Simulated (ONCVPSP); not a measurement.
# Copper: generating and testing an ONCV potential

Task: generate the file, and judge it by its errors in other configurations, its logarithmic derivatives, its ghosts and its cutoff.

Method: ONCVPSP 4.0.1.1 (patched build), LDA (Perdew-Wang 92), scalar-relativistic.

### Step 1. Starting point

Typed settings, in words:

```
element                 : copper (Cu, Z = 29)
type                    : optimised norm-conserving Vanderbilt (ONCV)
frozen core             : [Ne]
valence charge          : 19
reference configuration : 3s2 3p6 3d10 4s1
partial waves           : 3s+4s: rc 1.30 bohr, ncon 4, nbas 8, qcut 7.3 1/bohr, 3 projectors, debl 1.9 Ha; 3p: rc 0.70 bohr, ncon 4, nbas 7, qcut 14.2 1/bohr, 2 projectors, debl 2.7 Ha; 3d: rc 1.30 bohr, ncon 5, nbas 10, qcut 10.6 1/bohr, 1 projector
local potential         : polynomial inside 0.65 bohr (lpopt 2, dvloc0 6 Ha)
core correction         : polynomial model core, fcfact 0.6
```

### Step 2. Generating the potential

Input file Cu.dat:

```
# ATOM AND REFERENCE CONFIGURATION
# atsym  z   nc   nv     iexc    psfile
  Cu 29.00    3    4  -001012      upf
#
#   n    l    f
    1    0    2.00
    2    0    2.00
    2    1    6.00
    3    0    2.00
    3    1    6.00
    3    2   10.00
    4    0    1.00
#
# PSEUDOPOTENTIAL AND OPTIMIZATION
# lmax
    2
#
#   l,   rc,      ep,       ncon, nbas, qcut
    0    1.30    0.00    4    8    7.30
    1    0.70    0.00    4    7   14.20
    2    1.30    0.00    5   10   10.60
#
# LOCAL POTENTIAL
# lloc, lpopt,  rc(5),   dvloc0
    4    2    0.65    6.00
#
# VANDERBILT-KLEINMAN-BYLANDER PROJECTORs
# l, nproj, debl
    0    3    1.90
    1    2    2.70
    2    1    2.60
#
# MODEL CORE CHARGE
# icmod, fcfact, rcfact
    1    0.60    0.00
#
# LOG DERIVATIVE ANALYSIS
# epsh1, epsh2, depsh
   -6.00    5.00    0.04
#
# OUTPUT GRID
# rlmax, drl
    6.00    0.01
#
# TEST CONFIGURATIONS
# ncnf
    4
# nvcnf
#   n    l    f
    4
    3    0    2.00
    3    1    6.00
    3    2   10.00
    4    0    0.00
#
    4
    3    0    2.00
    3    1    6.00
    3    2    9.00
    4    0    0.00
#
    4
    3    0    2.00
    3    1    6.00
    3    2    8.00
    4    0    0.00
#
    4
    3    0    1.00
    3    1    6.00
    3    2   10.00
    4    0    1.00
#
```

Run with:

```sh
$ oncvpsp.x < Cu.dat > Cu.out
```

Output in Cu.out (without the consistency checks and plot data):

```text
ONCVPSP  (Optimized Norm-Conservinng Vanderbilt PSeudopotential)
scalar-relativistic version 4.0.1.1, modified

#   n    l    f        energy (Ha)
    1    0    2.00    -3.2461996E+02
    2    0    2.00    -3.8968717E+01
    2    1    6.00    -3.3678021E+01
    3    0    2.00    -4.1949477E+00
    3    1    6.00    -2.6471307E+00
    3    2   10.00    -1.9566612E-01
    4    0    1.00    -1.7853985E-01

Reference configufation results
  iterations    39
  all-electron total energy (Ha)   -1.65226354D+03

Begin loop to  construct optimized pseudo wave functions
and semi-local pseudopoentials for all angular momenta

   Wellstate for l =  0  n =  5
     eigenvalue =   1.7215
     asymptotic potential =   2.2215
     half-point radius =  2.8786

Calculating optimized projector #   1

 for l=   0

    Fraction of norm inside rc  0.968247
    Optimizing pswf for qcut=   7.29 a_B^-1,  ecut=  26.55 Ha
    Residual kinetic energy error=  2.97D-05 Ha

    Energy error per electron        Cutoff
         Ha          eV             Ha
         0.01000     0.27211       12.78
         0.00100     0.02721       16.38
         0.00010     0.00272       19.58
         0.00001     0.00027       86.28

Calculating optimized projector #   2

 for l=   0

    Fraction of norm inside rc  0.043240
    Optimizing pswf for qcut=   7.29 a_B^-1,  ecut=  26.55 Ha
    Residual kinetic energy error=  6.40D-05 Ha

    Energy error per electron        Cutoff
         Ha          eV             Ha
         0.01000     0.27211        8.67
         0.00100     0.02721       12.50
         0.00010     0.00272       23.65
         0.00001     0.00027       83.23

Calculating optimized projector #   3

 for l=   0

    Fraction of norm inside rc  0.086919
    Optimizing pswf for qcut=   7.29 a_B^-1,  ecut=  26.55 Ha
    Residual kinetic energy error=  2.71D-04 Ha

    Energy error per electron        Cutoff
         Ha          eV             Ha
         0.01000     0.27211       10.39
         0.00100     0.02721       14.72
         0.00010     0.00272       31.46
         0.00001     0.00027       83.30

   Wellstate for l =  1  n =  4
     eigenvalue =   0.0529
     asymptotic potential =   0.5529
     half-point radius =  6.5780

Calculating optimized projector #   1

 for l=   1

    Fraction of norm inside rc  0.486956
    Optimizing pswf for qcut=  14.17 a_B^-1,  ecut= 100.43 Ha
    Residual kinetic energy error=  2.77D-04 Ha

    Energy error per electron        Cutoff
         Ha          eV             Ha
         0.01000     0.27211       49.71
         0.00100     0.02721       87.04
         0.00010     0.00272      155.99
         0.00001     0.00027      288.90

Calculating optimized projector #   2

 for l=   1

    Fraction of norm inside rc  0.015265
    Optimizing pswf for qcut=  14.17 a_B^-1,  ecut= 100.43 Ha
    Residual kinetic energy error=  1.32D-05 Ha

    Energy error per electron        Cutoff
         Ha          eV             Ha
         0.01000     0.27211       21.31
         0.00100     0.02721       32.08
         0.00010     0.00272       76.29
         0.00001     0.00027      111.71

Calculating optimized projector #   1

 for l=   2

    Fraction of norm inside rc  0.748753
    Optimizing pswf for qcut=  10.59 a_B^-1,  ecut=  56.11 Ha
    Residual kinetic energy error=  6.29D-04 Ha

    Energy error per electron        Cutoff
         Ha          eV             Ha
         0.01000     0.27211       46.32
         0.00100     0.02721       54.13
         0.00010     0.00272      190.64
         0.00001     0.00027      257.18

Construct Vanderbilt / Kleinmman-Bylander projectors

B matrix Hermiticity error, ll=   0
   1   2    4.2311E-04
   1   3   -8.1352E-04
   2   3    7.1395E-05

  Orthonormal projector coefficients  2.4355E+01  6.5353E+00  2.3276E+00

B matrix Hermiticity error, ll=   1
   1   2    2.4137E-04

  Orthonormal projector coefficients  7.4935E+00 -7.7398E-01

Model core correction analysis
  based on d2Exc/dn_idn_j

d2excae - all-electron derivatives

   -4.096979D-02   -3.824980D-02   -2.687242D-02   -1.346134D-03
   -3.824991D-02   -3.660768D-02   -2.598541D-02   -1.319576D-03
   -2.687270D-02   -2.598561D-02   -2.080802D-02   -1.108701D-03
   -1.346156D-03   -1.319595D-03   -1.108713D-03   -1.208303D-04

d2excps - pseudofunction derivatives with no core correction

   -5.415716D-02   -4.194950D-02   -2.767819D-02   -2.168717D-03
   -4.195044D-02   -3.967262D-02   -2.869308D-02   -1.506119D-03
   -2.767858D-02   -2.869328D-02   -2.270176D-02   -1.035605D-03
   -2.169016D-03   -1.506147D-03   -1.035617D-03   -1.652840D-04

rms 2nd derivative error    3.805145E-03

Polynomial model core charge

d2excps - pseudofunction derivatives with core correction

   -3.814908D-02   -3.604606D-02   -2.578597D-02   -1.343690D-03
   -3.604604D-02   -3.660101D-02   -2.751855D-02   -1.217563D-03
   -2.578607D-02   -2.751870D-02   -2.219745D-02   -9.471367D-04
   -1.343708D-03   -1.217579D-03   -9.471474D-04   -1.224488D-04

rms 2nd derivative error    1.292660E-03

Pseudoatom total energy -193.491707

Diagnostic tests using Vanderbilt-Kleinman-Bylander pseudopotentials
  1 or more projectors used as specified by nproj input data

   l    rcore       rmatch      e in        delta e   norm test  slope test

   0   1.3049077   1.3445275  -4.1949477   0.0000075   1.0002421   1.0002173
   0   1.3049077   1.3445275  -0.1785398   0.0000041   1.0000386   1.0000298
   0   1.3049077   1.3445275   1.7214602   0.0000621   1.0002748   1.0002748

   1   0.7004704   0.7217382  -2.6471307  -0.0000672   1.0002323   1.0003778
   1   0.7004704   0.7217382   0.0528693   0.0000918   1.0005465   1.0005465

   2   1.3049077   1.3445275  -0.1956661  -0.0000021   0.9999997   1.0000088

 Testing for bound ghosts
   n   l    E NL Schr. Eq   E Basis Diag.   E Cutoff

   1   0       -4.194940       -4.194930    206.08
   2   0       -0.178536       -0.041077    206.08

   2   1       -2.647198       -2.628834    451.15

   3   2       -0.195668       -0.189437    260.31

 Testing for highly-localized positive-energy ghosts
       l    <radius>/rc     E Basis Diag.   E Cutoff

Test configuration 0

   n   l     f        eae           eps        diff
   1   0  2.0000 -324.61996195
   2   0  2.0000  -38.96871653
   2   1  6.0000  -33.67802090
   3   0  2.0000   -4.19494765   -4.19494014    7.52D-06
   3   1  6.0000   -2.64713068   -2.64719784   -6.72D-05
   3   2 10.0000   -0.19566612   -0.19566825   -2.13D-06
   4   0  1.0000   -0.17853985   -0.17853577    4.07D-06

    Total energies and differences
      AE_ref= -1.65226354D+03  AE_tst= -1.65226354D+03  dif=  0.00D+00
      PS_ref= -1.93491707D+02  PS_tst= -1.93491707D+02  dif= -1.99D-13
      PSP excitation error=  1.99D-13

Test configuration 1

   n   l     f        eae           eps        diff
   1   0  2.0000 -324.93950587
   2   0  2.0000  -39.27851046
   2   1  6.0000  -33.98869132
   3   0  2.0000   -4.51415194   -4.51396550    1.86D-04
   3   1  6.0000   -2.96742625   -2.96686161    5.65D-04
   3   2 10.0000   -0.51474213   -0.51476715   -2.50D-05

    Total energies and differences
      AE_ref= -1.65226354D+03  AE_tst= -1.65195377D+03  dif=  3.10D-01
      PS_ref= -1.93491707D+02  PS_tst= -1.93182066D+02  dif=  3.10D-01
      PSP excitation error=  1.22D-04

Test configuration 2

   n   l     f        eae           eps        diff
   1   0  2.0000 -325.56606652
   2   0  2.0000  -39.91728589
   2   1  6.0000  -34.62600406
   3   0  2.0000   -5.13741963   -5.14029100   -2.87D-03
   3   1  6.0000   -3.58579148   -3.58784828   -2.06D-03
   3   2  9.0000   -1.10195248   -1.10274024   -7.88D-04

    Total energies and differences
      AE_ref= -1.65226354D+03  AE_tst= -1.65115671D+03  dif=  1.11D+00
      PS_ref= -1.93491707D+02  PS_tst= -1.92384494D+02  dif=  1.11D+00
      PSP excitation error= -3.84D-04

Test configuration 3

psatom: WARNING lschvkbb convergence error n,l,iter=   3   2   3
ea(ii),et,emin,emax -1.956682E-01 -2.152351E-01 -2.152351E-01 -2.152351E-01
run_config: WARNING for fully non-local PS atom, stg. 1
 WARNING no output for configuration 4

Test configuration 4

   n   l     f        eae           eps        diff
   1   0  2.0000 -325.36241681
   2   0  2.0000  -39.59584886
   2   1  6.0000  -34.31518911
   3   0  1.0000   -4.78405616   -4.82553538   -4.15D-02
   3   1  6.0000   -3.23064080   -3.24840174   -1.78D-02
   3   2 10.0000   -0.74078833   -0.74437118   -3.58D-03
   4   0  1.0000   -0.51511180   -0.51573745   -6.26D-04

    Total energies and differences
      AE_ref= -1.65226354D+03  AE_tst= -1.64779000D+03  dif=  4.47D+00
      PS_ref= -1.93491707D+02  PS_tst= -1.88997548D+02  dif=  4.49D+00
      PSP excitation error= -2.06D-02
```

Wall time 3.5 s (1 thread of Neoverse-V2, shared host).

Partial waves on a coarse radial grid (AE all-electron, PS pseudo):

```tsv
r (bohr)	3d AE	3d PS
0.065	0.0385	0.0045
0.130	0.1789	0.0340
0.195	0.3710	0.1059
0.260	0.5606	0.2260
0.325	0.7187	0.3879
0.390	0.8355	0.5745
0.455	0.9122	0.7609
0.520	0.9545	0.9213
0.585	0.9698	1.0354
0.650	0.9653	1.0951
0.715	0.9469	1.1030
0.780	0.9193	1.0680
0.845	0.8860	1.0040
0.910	0.8495	0.9266
0.975	0.8114	0.8514
1.040	0.7731	0.7883
1.105	0.7352	0.7390
1.170	0.6983	0.6988
1.235	0.6628	0.6628
1.300	0.6287	0.6287
1.365	0.5963	0.5963
1.430	0.5655	0.5655
1.495	0.5363	0.5363
1.560	0.5088	0.5088
1.625	0.4827	0.4827
1.690	0.4581	0.4581
```

Densities times 4π (e/bohr³); a dash where the program caps the true core:

```tsv
r (bohr)	pseudo valence	true core	model core
0.065	24.02	–	774
0.195	35.4	–	515.6
0.325	56.92	122.5	120.3
0.455	72.41	12.55	12.55
0.585	66.25	1.181	1.181
0.715	45.59	0.1086	0.1086
0.845	26.12	0.009978	0.009978
0.975	13.82	0.0009291	0.0009291
1.105	7.578	8.82e-05	8.82e-05
1.235	4.433	8.457e-06	8.457e-06
1.365	2.713	8.476e-07	8.476e-07
1.495	1.733	1e-07	1e-07
1.625	1.155	0	0
```

### Step 3. Transferability, from the output's test configurations

1 test gave no usable energy difference (3s2 3p6 3d8 4s0).

The tests as a table, with energies relative to 3s2 3p6 3d10 4s1.

| valence configuration | charge | ΔE all-electron (eV) | error AE − PS (meV) |
| --- | --- | --- | --- |
| 3s2 3p6 3d10 4s0 | +1 | 8.429 | +3.3 |
| 3s2 3p6 3d9 4s0 | +2 | 30.118 | -10 |
| 3s1 3p6 3d10 4s1 | +1 | 121.732 | -561 |

### Step 4. Logarithmic derivatives

Taken from the files of the generation run. The phase is arctan(r·R′/R) of the radial function R, unwrapped, with energies in Ha. A pole is an energy at which the radial function vanishes at the test radius. The pseudo phase is shifted by a multiple of π to meet the all-electron one at the reference energy. Levels narrower than the energy grid can be missing from the poles. The last column is the largest difference on the grid between −0.5 and +0.5 Ha.

| channel | radius (bohr) | reference (Ha) | poles AE | poles PS | window around the reference with phases within 0.05 rad (Ha) | largest difference near zero (rad) |
| --- | --- | --- | --- | --- | --- | --- |
| s | 1.32 | -0.18 | -3.79 | -3.79 | the whole range | 0.000 |
| p | 0.71 | -2.65 | none | none | the whole range | 0.000 |
| d | 1.32 | -0.20 | 0.61 | 0.63 | below 1.9 | 0.006 |

Phases (rad) along the scan:

```tsv
E (Ha)	d AE	d PS	s AE	s PS
-5.96	1.295	1.296	1.111	1.111
-5.40	1.277	1.278	0.937	0.937
-4.84	1.256	1.257	0.219	0.219
-4.28	1.228	1.230	-1.250	-1.250
-3.72	1.193	1.196	-1.593	-1.593
-3.16	1.145	1.148	-1.721	-1.721
-2.60	1.073	1.078	-1.803	-1.803
-2.04	0.953	0.961	-1.873	-1.873
-1.48	0.709	0.721	-1.948	-1.948
-0.92	0.069	0.085	-2.040	-2.040
-0.36	-0.934	-0.933	-2.167	-2.167
0.20	-1.405	-1.402	-2.358	-2.358
0.76	-1.619	-1.608	-2.667	-2.667
1.32	-1.764	-1.741	-3.129	-3.129
1.88	-1.904	-1.857	-3.623	-3.623
2.44	-2.082	-1.986	-3.977	-3.977
3.00	-2.367	-2.161	-4.194	-4.194
3.56	-2.874	-2.433	-4.331	-4.331
4.12	-3.532	-2.873	-4.423	-4.423
4.68	-3.987	-3.426	-4.489	-4.489
```

### Step 5. Plane-wave cutoff and ghosts

From the same output: the cutoffs (Ha) at which the residual kinetic energy of the hardest occupied pseudo-wave falls to 1 and 0.1 mHa per electron are 87 Ha and 191 Ha.

The program's own ghost test: no bound ghost flagged; no localised positive-energy state flagged.

Cutoff (Ha) at which the first wave of each channel reaches a given error (Ha per electron):

```tsv
error	s	p	d
1.0e-02	12.8	49.7	46.3
3.2e-03	14.7	73.4	50.0
1.0e-03	16.4	87.0	54.1
3.2e-04	17.9	98.7	76.1
1.0e-04	19.6	156.0	190.6
3.2e-05	25.0	258.0	218.1
1.0e-05	86.3	288.9	257.2
```

### Step 6. Outcome

```
                                                quantity                                             value
  cutoffs for 1 and 0.1 mHa per electron, occupied waves                                  87 Ha and 191 Ha
                                            bound ghosts                                        none found
                                          GHOST(+) flags                                none at low energy
                            largest test error (AE − PS)  -561 meV, for 3s1 3p6 3d10 4s1 (1 test unsolved)
largest phase difference near zero energy, channels read                                         0.006 rad
 rms error of d²Exc/dn², without and with the model core                                 3.81 and 1.29 mHa
```

In words: The worst unpolarised test, 3s1 3p6 3d10 4s1, is off by 561 meV on 121.7 eV; by total energies transferability rates as poor. That test lies far up in energy; among those under 40 eV, nearer to bonding, the largest error is 10 meV. Of the tests 1 gave no usable energy difference, which is a warning in itself. By its cutoff, 87 Ha for the looser tolerance, it is very hard. At the looser tolerance the 3p wave is the slowest; 3d needs 54 Ha. It is free of bound ghosts as far as tested. Near zero energy the phases of the channels with partial waves agree within 0.006 rad. All of this concerns the isolated atom, not yet a solid.
